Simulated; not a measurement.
# Ga2O3: one candidate of a structure search, part 2 of 3

Aim: relax a trial structure of Ga2O3 and see where it ends.

DFT PBE, scalar-relativistic, plane waves, PAW. Earlier steps stand in the parts before.

**4. Coarse relaxation**

Contents of input.yaml:

```yaml
crystal:
  lattice:
    - [3.87687257, 0.0, 0.0]
    - [-1.93843628, 3.35747013, 0.0]
    - [0.0, 0.0, 5.51508685]
  atoms:
    - { symbol: Ga, position: [0.33333333, 0.66666667, 0.75394465] }
    - { symbol: Ga, position: [0.33333333, 0.66666667, 0.45531764] }
    - { symbol: O, position: [0.33333333, 0.66666667, 0.13112721], spin: 1.0 }
    - { symbol: O, position: [0.66666667, 0.33333333, 0.2790794], spin: 1.0 }
    - { symbol: O, position: [0.66666667, 0.33333333, 0.65641191], spin: 1.0 }
basis:
  ecutwfc: 420
kpoints:
  mp_grid: { grid: [6, 6, 4] }
hamiltonian:
  xc: pbe
scf:
  occupations: { method: gaussian, width: 0.1 }
  lower_state_search: "off"
output:
  forces: true
  stress: true
  eigenvalues: true
  populations: true
magnetization:
  spin_polarized: true
relax:
  adjacent_minimum: "off"
  f_tol: 0.04
  max_steps: 70
  cell: { stress_tol: 0.4 }
```

Started as:

```bash
$ dft run input.yaml --threads 1 --pin off --max-ram 2560MiB --backend cpu --events-out ev --progress --plain --runs-dir out
```

The program printed:

```text
Warning: RAYON_NUM_THREADS=1 ignored (pool sized by the plan → 1); use --threads N
Engine: dft, x86_64-unknown-linux-gnu
Pseudopotentials: kind: paw
Pseudopotential: Ga, paw, valence charge 13, recommended cutoff 420 eV (normal), Ga.paw
Pseudopotential: O, paw, valence charge 6, recommended cutoff 420 eV (normal), O.paw
Functional definition: PBE
  parameter kappa = 0.804
  parameter beta = 0.06672455060314922
  exchange = pbe_x(kappa = kappa, mu = beta*pi^2/3)
  correlation = pbe_c(beta = beta)
Crystal: 5 atoms, lattice volume = 71.787 Å³
Basis set: ecut = 420 eV, 1459 PW (Γ), exchange–correlation on 54×54×80 points (8 copies of the dense FFT grid, shifted against one another)
Bands: 29, of which v1, the nominal top of the filled ones, is band 22 counted from 1 (21 counted from 0)
Symmetry: 6 space group operations
Space group: P3m1 (ITA 156), of the structure as read, at distance tolerance 4.2e-5 Å
Magnetic group: BNS 156.49 (UNI 1279), of the structure as read, at distance tolerance 4.2e-5 Å
k-points: 24 of 144 (time reversal used)
Non-local potential: Ga, projectors of the file, l = 0: 2, l = 1: 2, l = 2: 3, l = 3: 1
Non-local potential: O, projectors of the file, l = 0: 2, l = 1: 2, l = 2: 1
PAW form: soft (Blöchl's): semilocal exchange-correlation on the pseudo side does not see the compensation charge
PAW one-centre angular grid: Ga, 590 points (default); XC on 64 Gauss nodes
PAW one-centre angular grid: O, 110 points (default); XC on 64 Gauss nodes
Initial density: superposition of atomic densities (chi_scale 0.1, normalization cell, long waves kept (reshape's long-wave potential 0.53 eV rms))
Starting moments: Σ|m| = 3 μB on 3 of 5 sites
Initial wavefunctions: pseudopotential atomic-orbital guess
Functional: x = pbe(κ = 0.804, μ = 0.2195149727645171), c = pbe(β = 0.06672455060314922)
SCF iter   1: F=—  HF=-9257.870205 eV  |F-HF|=—  |Δ(HF+E_count)|=         —  Δρ=7.37e-2 (↑6.11e-2 ↓7.37e-2)  dr2=1.74e1  dr2_m=5.15e-1  M=2.007 μB ∫|m|=2.266 μB  β_m=0.30  ethr=3.10e-3  ⟨swp⟩=6.6  Hψ=6220  notcnv=0
preconditioner: auto → Kerker (q_TF=auto, 2.515 Å⁻¹)  [metal: Δε(μ)=0.010 eV  Ē_g=17.596 eV  σ=0.100 eV  W_gap=0.06  n_scr=22 (ndim 8)  ℏωp=29.1 eV  f_vac=0.075  D(μ)=1.12/eV (n_scr^D=2)]
spin=Collinear: Kerker preconditioning applied to the charge; magnetization (m = ρ↑ − ρ↓) channel mixes plain (no charge-response kernel on spin).
SCF iter   2: F=—  HF=-9255.900361 eV  |F-HF|=—  |Δ(HF+E_count)|=    1.97e0  Δρ=3.84e-2 (↑3.84e-2 ↓3.41e-2)  dr2=4.00e0  dr2_m=2.84e-1  M=2.000 μB ∫|m|=2.362 μB  β_m=0.30  ethr=3.10e-3  ⟨swp⟩=2.8  Hψ=3136  notcnv=0  defer=91
SCF iter   3: F=—  HF=-9255.326596 eV  |F-HF|=—  |Δ(HF+E_count)|=   5.74e-1  Δρ=2.83e-2 (↑2.40e-2 ↓2.83e-2)  dr2=2.05e0  dr2_m=2.16e-1  M=2.000 μB ∫|m|=2.333 μB  β_m=0.30  ethr=3.10e-3  ⟨swp⟩=2.1  Hψ=1997  notcnv=0  defer=101
SCF iter   4: F=—  HF=-9254.753571 eV  |F-HF|=—  |Δ(HF+E_count)|=   5.73e-1  Δρ=1.66e-2 (↑1.40e-2 ↓1.66e-2)  dr2=4.79e-1  dr2_m=1.16e-1  M=2.000 μB ∫|m|=2.299 μB  β_m=0.30  ethr=3.10e-3  ⟨swp⟩=3.0  Hψ=2403  notcnv=0  defer=103
SCF iter   5: F=—  HF=-9254.646342 eV  |F-HF|=—  |Δ(HF+E_count)|=   1.07e-1  Δρ=1.15e-2 (↑1.15e-2 ↓1.11e-2)  dr2=1.37e-1  dr2_m=5.94e-2  M=2.000 μB ∫|m|=2.270 μB  β_m=0.30  ethr=1.09e-3  ⟨swp⟩=2.6  Hψ=2896  notcnv=0  defer=104
SCF iter   6: F=—  HF=-9254.665730 eV  |F-HF|=—  |Δ(HF+E_count)|=   1.94e-2  Δρ=8.72e-3 (↑7.70e-3 ↓8.72e-3)  dr2=6.83e-2  dr2_m=3.78e-2  M=2.000 μB ∫|m|=2.260 μB  β_m=0.30  ethr=3.12e-4  ⟨swp⟩=3.0  Hψ=2637  notcnv=0  defer=104
SCF iter   7: F=—  HF=-9254.660688 eV  |F-HF|=—  |Δ(HF+E_count)|=   5.04e-3  Δρ=6.23e-3 (↑5.77e-3 ↓6.23e-3)  dr2=1.33e-2  dr2_m=2.07e-2  M=2.000 μB ∫|m|=2.242 μB  β_m=0.30  ethr=1.55e-4  ⟨swp⟩=2.3  Hψ=2121  notcnv=0  defer=104
SCF iter   8: F=—  HF=-9254.672901 eV  |F-HF|=—  |Δ(HF+E_count)|=   1.22e-2  Δρ=4.56e-3 (↑4.36e-3 ↓4.56e-3)  dr2=4.88e-3  dr2_m=1.16e-2  M=2.000 μB ∫|m|=2.229 μB  β_m=0.30  ethr=3.02e-5  ⟨swp⟩=2.0  Hψ=2502  notcnv=0  defer=103
Mixer restart at iter 8: flushing history
spin-set hold released at iteration 8 (site moments contracting): the magnetisation degrees of freedom join the quasi-Newton model from the next iteration; the mixer history was flushed
SCF iter   9: F=—  HF=-9254.678273 eV  |F-HF|=—  |Δ(HF+E_count)|=   5.37e-3  Δρ=3.86e-3 (↑3.37e-3 ↓3.86e-3)  dr2=3.38e-3  dr2_m=7.68e-3  M=2.000 μB ∫|m|=2.225 μB  β_m=0.65  ethr=1.11e-5  ⟨swp⟩=2.0  Hψ=2121  notcnv=0  defer=103
SCF iter  10: F=—  HF=-9254.688212 eV  |F-HF|=—  |Δ(HF+E_count)|=   9.94e-3  Δρ=1.54e-3 (↑1.54e-3 ↓1.35e-3)  dr2=4.93e-3  dr2_m=1.60e-4  M=2.000 μB ∫|m|=2.205 μB  β_m=0.57  ethr=7.69e-6  ⟨swp⟩=2.0  Hψ=2387  notcnv=0  defer=103
SCF iter  11: F=—  HF=-9254.688157 eV  |F-HF|=—  |Δ(HF+E_count)|=   5.48e-5  Δρ=8.23e-4 (↑2.87e-4 ↓8.23e-4)  dr2=1.50e-3  dr2_m=1.09e-4  M=2.000 μB ∫|m|=2.204 μB  β_m=0.60  ethr=7.69e-6  ⟨swp⟩=2.8  Hψ=2442  notcnv=0  defer=103
SCF iter  12: F=—  HF=-9254.688369 eV  |F-HF|=—  |Δ(HF+E_count)|=   2.13e-4  Δρ=2.94e-4 (↑2.46e-4 ↓2.94e-4)  dr2=5.47e-4  dr2_m=1.36e-5  M=2.000 μB ∫|m|=2.201 μB  β_m=0.70  ethr=3.40e-6  ⟨swp⟩=1.2  Hψ=1437  notcnv=0  defer=103
SCF iter  13: F=—  HF=-9254.688561 eV  |F-HF|=—  |Δ(HF+E_count)|=   1.92e-4  Δρ=1.45e-4 (↑1.34e-4 ↓1.45e-4)  dr2=1.52e-4  dr2_m=2.09e-6  M=2.000 μB ∫|m|=2.198 μB  β_m=0.82  ethr=1.24e-6  ⟨swp⟩=2.9  Hψ=2422  notcnv=0  defer=103
SCF iter  14: F=—  HF=-9254.688610 eV  |F-HF|=—  |Δ(HF+E_count)|=   4.87e-5  Δρ=2.49e-4 (↑1.18e-4 ↓2.49e-4)  dr2=7.92e-5  dr2_m=6.21e-6  M=2.000 μB ∫|m|=2.197 μB  β_m=0.74  ethr=3.45e-7  ⟨swp⟩=2.0  Hψ=1686  notcnv=0  defer=103
SCF iter  15: F=—  HF=-9254.688605 eV  |F-HF|=—  |Δ(HF+E_count)|=   5.53e-6  Δρ=1.05e-4 (↑7.22e-5 ↓1.05e-4)  dr2=2.00e-5  dr2_m=2.30e-6  M=2.000 μB ∫|m|=2.197 μB  β_m=0.73  ethr=1.80e-7  ⟨swp⟩=2.0  Hψ=1905  notcnv=0  defer=103
SCF iter  16: F=—  HF=-9254.688605 eV  |F-HF|=—  |Δ(HF+E_count)|=   1.25e-7  Δρ=4.74e-5 (↑1.94e-5 ↓4.74e-5)  dr2=2.25e-6  dr2_m=4.80e-7  M=2.000 μB ∫|m|=2.197 μB  β_m=0.76  ethr=4.54e-8  ⟨swp⟩=3.0  Hψ=2374  notcnv=0  defer=103
SCF iter  17: F=—  HF=-9254.688605 eV  |F-HF|=—  |Δ(HF+E_count)|=   2.03e-7  Δρ=1.67e-5 (↑1.27e-5 ↓1.67e-5)  dr2=5.07e-7  dr2_m=8.34e-8  M=2.000 μB ∫|m|=2.198 μB  β_m=0.86  ethr=5.12e-9  ⟨swp⟩=2.0  Hψ=2283  notcnv=0  defer=103
SCF iter  18: F=-9254.688605 eV  HF=-9254.688605 eV  |F-HF|=6.28e-8  |Δ(HF+E_count)|=   6.28e-8  Δρ=5.50e-6 (↑3.15e-6 ↓5.50e-6)  dr2=9.12e-8  dr2_m=4.10e-9  M=2.000 μB ∫|m|=2.198 μB  ethr=2.27e-10  ⟨swp⟩=8.8  Hψ=7191  notcnv=0
SCF 1 converged in 18 iterations: F = -9254.688605 eV  dr2 = 9.12e-8
relax step   1: F+E_penalty+E_count = -9254.68860491 eV  Δ(F+E_penalty+E_count) = +0.000e0 eV  max|allowed force component| = 3.059e1 eV/Å  Δτ_max = 0.0000 Å  P = +31.547 GPa  Ω = 71.787 Å³  (18 SCF iters, dr2 threshold 1.00e-7 eV, accepted)
[... from here on, the SCF cycles and remarks between the steps are left out ...]
relax step   2: F+E_penalty+E_count = -9261.34712209 eV  Δ(F+E_penalty+E_count) = -6.659e0 eV  max|allowed force component| = 7.171e0 eV/Å  Δτ_max = 0.1907 Å  P = +3.497 GPa  Ω = 73.003 Å³  energy of the carried Pulay correction = -4.133e-3 eV  (13 SCF iters, dr2 threshold 5.00e-7 eV, accepted)
relax step   3: F+E_penalty+E_count = -9263.52721894 eV  Δ(F+E_penalty+E_count) = -2.180e0 eV  max|allowed force component| = 5.579e0 eV/Å  Δτ_max = 0.1945 Å  P = -0.057 GPa  Ω = 70.143 Å³  energy of the carried Pulay correction = +5.697e-3 eV  (15 SCF iters, dr2 threshold 5.00e-7 eV, accepted)
relax step   4: F+E_penalty+E_count = -9264.77318916 eV  Δ(F+E_penalty+E_count) = -1.246e0 eV  max|allowed force component| = 2.743e0 eV/Å  Δτ_max = 0.1933 Å  P = +3.539 GPa  Ω = 66.021 Å³  energy of the carried Pulay correction = +2.059e-2 eV  (13 SCF iters, dr2 threshold 5.00e-7 eV, accepted)
relax step   5: F+E_penalty+E_count = -9265.47531425 eV  Δ(F+E_penalty+E_count) = -7.021e-1 eV  max|allowed force component| = 2.591e0 eV/Å  Δτ_max = 0.0714 Å  P = -2.026 GPa  Ω = 66.017 Å³  energy of the carried Pulay correction = +2.060e-2 eV  (14 SCF iters, dr2 threshold 5.00e-7 eV, accepted)
relax step   6: F+E_penalty+E_count = -9266.69269982 eV  Δ(F+E_penalty+E_count) = -1.217e0 eV  max|allowed force component| = 1.928e0 eV/Å  Δτ_max = 0.1075 Å  P = -0.921 GPa  Ω = 63.423 Å³  energy of the carried Pulay correction = +3.044e-2 eV  (15 SCF iters, dr2 threshold 5.00e-7 eV, accepted)
relax step   7: F+E_penalty+E_count = -9267.61395030 eV  Δ(F+E_penalty+E_count) = -9.213e-1 eV  max|allowed force component| = 8.065e-1 eV/Å  Δτ_max = 0.1078 Å  P = +5.134 GPa  Ω = 60.858 Å³  energy of the carried Pulay correction = +4.054e-2 eV  (14 SCF iters, dr2 threshold 5.00e-7 eV, accepted)
relax step   8: F+E_penalty+E_count = -9267.92797200 eV  Δ(F+E_penalty+E_count) = -3.140e-1 eV  max|allowed force component| = 4.012e-1 eV/Å  Δτ_max = 0.0654 Å  P = +2.446 GPa  Ω = 61.266 Å³  energy of the carried Pulay correction = +3.891e-2 eV  (11 SCF iters, dr2 threshold 5.00e-7 eV, accepted)
relax step   9: F+E_penalty+E_count = -9267.97370700 eV  Δ(F+E_penalty+E_count) = -4.574e-2 eV  max|allowed force component| = 2.379e-1 eV/Å  Δτ_max = 0.0322 Å  P = -1.717 GPa  Ω = 61.682 Å³  energy of the carried Pulay correction = +3.725e-2 eV  (9 SCF iters, dr2 threshold 5.00e-7 eV, accepted)
relax step  10: F+E_penalty+E_count = -9267.98100605 eV  Δ(F+E_penalty+E_count) = -7.299e-3 eV  max|allowed force component| = 1.527e-1 eV/Å  Δτ_max = 0.0133 Å  P = +0.001 GPa  Ω = 61.236 Å³  energy of the carried Pulay correction = +3.903e-2 eV  (9 SCF iters, dr2 threshold 5.00e-7 eV, accepted)
relax step  11: F+E_penalty+E_count = -9267.98184649 eV  Δ(F+E_penalty+E_count) = -8.404e-4 eV  max|allowed force component| = 5.329e-3 eV/Å  Δτ_max = 0.0045 Å  P = -0.026 GPa  Ω = 61.237 Å³  energy of the carried Pulay correction = +3.903e-2 eV  (8 SCF iters, dr2 threshold 5.00e-7 eV, accepted)
relax step  12: F+E_penalty+E_count = -9268.50213350 eV  Δ(F+E_penalty+E_count) = -5.203e-1 eV  max|allowed force component| = 3.871e-1 eV/Å  Δτ_max = 0.0000 Å  P = +6.855 GPa  Ω = 61.237 Å³  stress off target by 1.94e1 GPa  SCF on the basis re-selected at this cell (its energy is not comparable with the rows above)  (9 SCF iters)
relax step  13: F+E_penalty+E_count = -9268.74936860 eV  Δ(F+E_penalty+E_count) = -2.472e-1 eV  max|allowed force component| = 2.574e-1 eV/Å  Δτ_max = 0.0445 Å  P = +3.875 GPa  Ω = 62.920 Å³  energy of the carried Pulay correction = -6.915e-3 eV  (10 SCF iters, dr2 threshold 5.00e-7 eV, accepted)
relax step  14: F+E_penalty+E_count = -9268.86737509 eV  Δ(F+E_penalty+E_count) = -1.180e-1 eV  max|allowed force component| = 1.702e-1 eV/Å  Δτ_max = 0.0475 Å  P = +2.184 GPa  Ω = 64.649 Å³  energy of the carried Pulay correction = -1.382e-2 eV  (9 SCF iters, dr2 threshold 5.00e-7 eV, accepted)
relax step  15: F+E_penalty+E_count = -9268.89088636 eV  Δ(F+E_penalty+E_count) = -2.351e-2 eV  max|allowed force component| = 2.232e-1 eV/Å  Δτ_max = 0.0342 Å  P = -1.104 GPa  Ω = 66.867 Å³  energy of the carried Pulay correction = -2.246e-2 eV  (9 SCF iters, dr2 threshold 5.00e-7 eV, accepted)
relax step  16: F+E_penalty+E_count = -9268.89390521 eV  Δ(F+E_penalty+E_count) = -3.019e-3 eV  max|allowed force component| = 6.318e-2 eV/Å  Δτ_max = 0.0197 Å  P = +0.017 GPa  Ω = 67.084 Å³  energy of the carried Pulay correction = -2.328e-2 eV  (9 SCF iters, dr2 threshold 5.00e-7 eV, accepted)
relax step  17: F+E_penalty+E_count = -9268.89508840 eV  Δ(F+E_penalty+E_count) = -1.183e-3 eV  max|allowed force component| = 8.690e-3 eV/Å  Δτ_max = 0.0058 Å  P = +0.068 GPa  Ω = 66.855 Å³  energy of the carried Pulay correction = -2.240e-2 eV  (7 SCF iters, dr2 threshold 2.49e-7 eV, accepted)
relax step  18: F+E_penalty+E_count = -9268.96561743 eV  Δ(F+E_penalty+E_count) = -7.053e-2 eV  max|allowed force component| = 2.055e-2 eV/Å  Δτ_max = 0.0000 Å  P = +1.400 GPa  Ω = 66.855 Å³  stress off target by 2.93e0 GPa  SCF on the basis re-selected at this cell (its energy is not comparable with the rows above)  (8 SCF iters)
relax step  19: F+E_penalty+E_count = -9268.98080982 eV  Δ(F+E_penalty+E_count) = -1.519e-2 eV  max|allowed force component| = 1.298e-1 eV/Å  Δτ_max = 0.0288 Å  P = +0.718 GPa  Ω = 68.367 Å³  energy of the carried Pulay correction = -6.170e-3 eV  (9 SCF iters, dr2 threshold 5.00e-7 eV, accepted)
relax step  20: F+E_penalty+E_count = -9268.98274916 eV  Δ(F+E_penalty+E_count) = -1.939e-3 eV  max|allowed force component| = 1.278e-2 eV/Å  Δτ_max = 0.0456 Å  P = +0.070 GPa  Ω = 70.425 Å³  energy of the carried Pulay correction = -1.638e-2 eV  (10 SCF iters, dr2 threshold 5.00e-7 eV, accepted)
relax step  21: F+E_penalty+E_count = -9268.98105861 eV  Δ(F+E_penalty+E_count) = +1.691e-3 eV  max|allowed force component| = 7.282e-3 eV/Å  Δτ_max = 0.0140 Å  P = +0.076 GPa  Ω = 71.009 Å³  energy of the carried Pulay correction = -1.965e-2 eV  (8 SCF iters, dr2 threshold 5.00e-7 eV, accepted)
relax step  22: F+E_penalty+E_count = -9269.00641970 eV  Δ(F+E_penalty+E_count) = -2.536e-2 eV  max|allowed force component| = 8.237e-3 eV/Å  Δτ_max = 0.0000 Å  P = +0.233 GPa  Ω = 71.009 Å³  stress off target by 8.26e-1 GPa  SCF on the basis re-selected at this cell (its energy is not comparable with the rows above)  (8 SCF iters)
relax step  23: F+E_penalty+E_count = -9269.00580903 eV  Δ(F+E_penalty+E_count) = +6.107e-4 eV  max|allowed force component| = 1.755e-2 eV/Å  Δτ_max = 0.0264 Å  P = +0.174 GPa  Ω = 72.220 Å³  energy of the carried Pulay correction = -4.622e-3 eV  (9 SCF iters, dr2 threshold 5.00e-7 eV, accepted)
relax step  24: F+E_penalty+E_count = -9269.00279312 eV  Δ(F+E_penalty+E_count) = +3.016e-3 eV  max|allowed force component| = 1.263e-2 eV/Å  Δτ_max = 0.0196 Å  P = +0.066 GPa  Ω = 73.166 Å³  energy of the carried Pulay correction = -8.659e-3 eV  (8 SCF iters, dr2 threshold 4.78e-7 eV, accepted)
relax step  25: F+E_penalty+E_count = -9269.01305421 eV  Δ(F+E_penalty+E_count) = -1.026e-2 eV  max|allowed force component| = 1.240e-2 eV/Å  Δτ_max = 0.0000 Å  P = +0.119 GPa  Ω = 73.166 Å³  stress off target by 3.83e-1 GPa  SCF on the basis re-selected at this cell (its energy is not comparable with the rows above)  (8 SCF iters)
basis re-selected at this cell: Δ(F+E_penalty+E_count) = -1.026e-2 eV, ΔP = +0.053 GPa vs the last step (what re-selecting the basis moved, of the pressure what is left beyond the Pulay correction that the steps carried, after the strain that the cell walked since its last selection, with what the two solves' SCF thresholds leave and, on support functions, any second-order correction that the steps lacked; it is no measure of the basis error at this ecutwfc). This SCF's stress stands 3.83e-1 GPa from its target on what of the cell is left free (relax.cell.stress_tol is 4.00e-1 GPa) and its largest allowed force component is 1.24e-2 eV/Å (relax.f_tol is 4.00e-2 eV/Å): within both
SCF converged after 8 iterations
Magnetization: 0.0000 μB (22.0000 up, 22.0000 down)
Absolute magnetization: 0.0000 μB (∫|ρ↑−ρ↓|, with the PAW one-centre terms)
Spin contamination: 0.0000 ħ² per cell (⟨S²⟩ above its minimum at these occupations)
Per-site moments (μB) at R_I (Å): [(1.2823508861336569e-11, 0.7247794227321457), (1.0241262719845236e-11, 0.724772791441291), (4.885373929178839e-11, 0.724772791441291), (-1.1714930482924126e-10, 0.7932162430717833), (-4.3521735546751124e-10, 0.7932076488878843)]
Free energy (F): -9269.013054 eV
Harris-Foulkes:  -9269.013054 eV  (|F-HF|=6.55e-11)
Internal energy: -9269.013054 eV  (E = F + TS)
E sigma→0 (E₀):  -9269.013054 eV
Entropy (-TS):   -0.000000 eV (-0.000 meV/atom)
Fermi energy:    5.174824 eV
--- Per-component energies (eV) ---
  E_band       = -235.918519
  E_kinetic    = 754.198174
  E_local      = -6578.377291  (includes V_loc(G=0)·N_el)
  E_nonlocal   = 1008.724722
  E_hartree    = 2964.626143
  E_xc         = -354.510669
  E_vxc        = -392.496599  (∫ρ·V_xc dr)
  E_paw        = -4468.460903  (= ΣΔE_a)
  E_vpaw       = -957.226986  (= ΣTr[D̂ρ^β])
  E_aug_tail   = 0.007095  (compensation charges beyond the density's cutoff)
  E_ewald      = -2595.220324
  E_smearing   = -0.000000  (= −TS)
  E_closure    = -0.000000  (closes the sum)
  Σ components = -9269.013054   (vs F -9269.013054, Δ=0.00e0)
--- Forces (eV/Å), atoms counted from 1 ---
  atom   1  Ga    -0.00000000    -0.00000000    -0.01164769
  atom   2  Ga    -0.00000000    -0.00000000     0.01240123
  atom   3  O      0.00000000     0.00000000    -0.00029694
  atom   4  O      0.00000000     0.00000000     0.00067352
  atom   5  O      0.00000000     0.00000000    -0.00114277
  max |Σ_I F_I| component: 1.26e-5 eV/Å
--- Stress (GPa, compression-positive) ---
       -0.013246       0.000000      -0.000000
        0.000000      -0.013246       0.000000
       -0.000000       0.000000       0.382822
  P = ⅓ Tr σ = 0.1188 GPa (1.188 kbar)
--- Band table (eV; the first three rows and the last of 48) ---
  k-point 0 ↑: bands = ["-14.4744", "-14.4016", "-12.7263", "-9.2883", "-9.2883", "-9.2846", "-9.2846", "-9.2060", "-8.9451", "-8.9451", "-8.9124", "-8.9124", "-8.2298", "-1.6164", "1.1475", "2.0403", "2.0403", "2.0936", "2.0936", "3.0796", "4.8307", "4.8307", "5.4887", "7.1389", "11.2411", "13.1555", "14.7284", "15.7960", "15.7960"]
[... 3 lines left out ...]
--- Relaxed structure (21 steps of the walk, 21 accepted, 4 SCFs on fresh bases) ---
  F+E_penalty+E_count = -9269.01305421 eV   max|allowed force component| = 1.240e-2 eV/Å   (the final SCF, on the basis selected at the relaxed cell)
  cell:  # Å, volume = 73.1662 Å³
    - [3.131402460455187, -2.331668293140919e-9, 1.5628488783281278e-16]
    - [-1.5657012282083094, 2.711874081393122, -8.331518187131023e-17]
    - [2.2232475133491843e-16, -8.496903475733499e-18, 8.615928343016305]
  atoms:
    - { symbol: Ga, position: [0.33333333333333337, 0.6666666666666667, 0.8512460971180329] }
    - { symbol: Ga, position: [0.3333333333333333, 0.6666666666666667, 0.25910301442888] }
    - { symbol: O, position: [0.3333333333333333, 0.6666666666666667, 0.05517548868840055] }
    - { symbol: O, position: [0.6666666666666667, 0.33333333333333326, 0.3351378793943789] }
    - { symbol: O, position: [0.6666666666666669, 0.33333333333333326, 0.7752183303703079] }
--- Löwdin populations: 5 sites ---
  site symbol       q [e]    m [muB]
     0     Ga     11.9368     0.0000
     1     Ga     11.9368     0.0000
     2      O      6.6931     0.0000
     3      O      6.6368    -0.0000
     4      O      6.6368    -0.0000
  spilling = 0.003629 (of n_electrons = 44.000000)
```

It took 4.9 min on 1 thread of Intel Xeon Platinum 8259CL at 2.50GHz (Skylake/Cascade Lake), shared host; peak memory 0.45 GiB.

Relaxation path:

| step | E - E(step 1) (eV/cell) | largest force component (eV/Å) | pressure (GPa) | volume (Å³) |
| --- | --- | --- | --- | --- |
| 1 | 0.0000 | 30.5913 | 31.55 | 71.79 |
| 2 | -6.6585 | 7.1712 | 3.50 | 73.00 |
| 3 | -8.8386 | 5.5789 | -0.06 | 70.14 |
| 4 | -10.0846 | 2.7435 | 3.54 | 66.02 |
| 5 | -10.7867 | 2.5907 | -2.03 | 66.02 |
| 6 | -12.0041 | 1.9284 | -0.92 | 63.42 |
| 7 | -12.9253 | 0.8065 | 5.13 | 60.86 |
| 8 | -13.2394 | 0.4012 | 2.45 | 61.27 |
| 9 | -13.2851 | 0.2379 | -1.72 | 61.68 |
| 10 | -13.2924 | 0.1527 | 0.00 | 61.24 |
| 11 | -13.2932 | 0.0053 | -0.03 | 61.24 |
| 12 | -13.8135 | 0.3871 | 6.86 | 61.24 |
| 13 | -14.0608 | 0.2574 | 3.87 | 62.92 |
| 14 | -14.1788 | 0.1702 | 2.18 | 64.65 |
| 15 | -14.2023 | 0.2232 | -1.10 | 66.87 |
| 16 | -14.2053 | 0.0632 | 0.02 | 67.08 |
| 17 | -14.2065 | 0.0087 | 0.07 | 66.85 |
| 18 | -14.2770 | 0.0205 | 1.40 | 66.85 |
| 19 | -14.2922 | 0.1298 | 0.72 | 68.37 |
| 20 | -14.2941 | 0.0128 | 0.07 | 70.42 |
| 21 | -14.2925 | 0.0073 | 0.08 | 71.01 |
| 22 | -14.3178 | 0.0082 | 0.23 | 71.01 |
| 23 | -14.3172 | 0.0176 | 0.17 | 72.22 |
| 24 | -14.3142 | 0.0126 | 0.07 | 73.17 |
| 25 | -14.3244 | 0.0124 | 0.12 | 73.17 |

Step 1 is the start. Steps 12, 18, 22, 25 each repeat the geometry before them on a plane-wave basis chosen anew, so the energy can jump there without any move. The walk judges its steps with a correction for the finite basis (Pulay term) that this column leaves out, so accepted steps can climb here and lower ones be refused.

|  | before | after | change |
| --- | --- | --- | --- |
| a (Å) | 3.877 | 3.131 | -19.2 % |
| b (Å) | 3.877 | 3.131 | -19.2 % |
| c (Å) | 5.515 | 8.616 | +56.2 % |
| volume (Å³/atom) | 14.36 | 14.63 | +1.9 % |
| shortest distance (Å) | 1.647 | 1.757 | +6.7 % |
| space group (0.01 Å) | P3m1 | P-6m2 | changed |

Per atom:

```csv
atom,Löwdin electrons
Ga1,11.94
Ga2,11.94
O3,6.69
O4,6.64
O5,6.64
```

The Löwdin counts miss 0.16 of the 44 electrons, which the atomic orbitals do not span, so they are no charges.

[end of part 2 of 3]
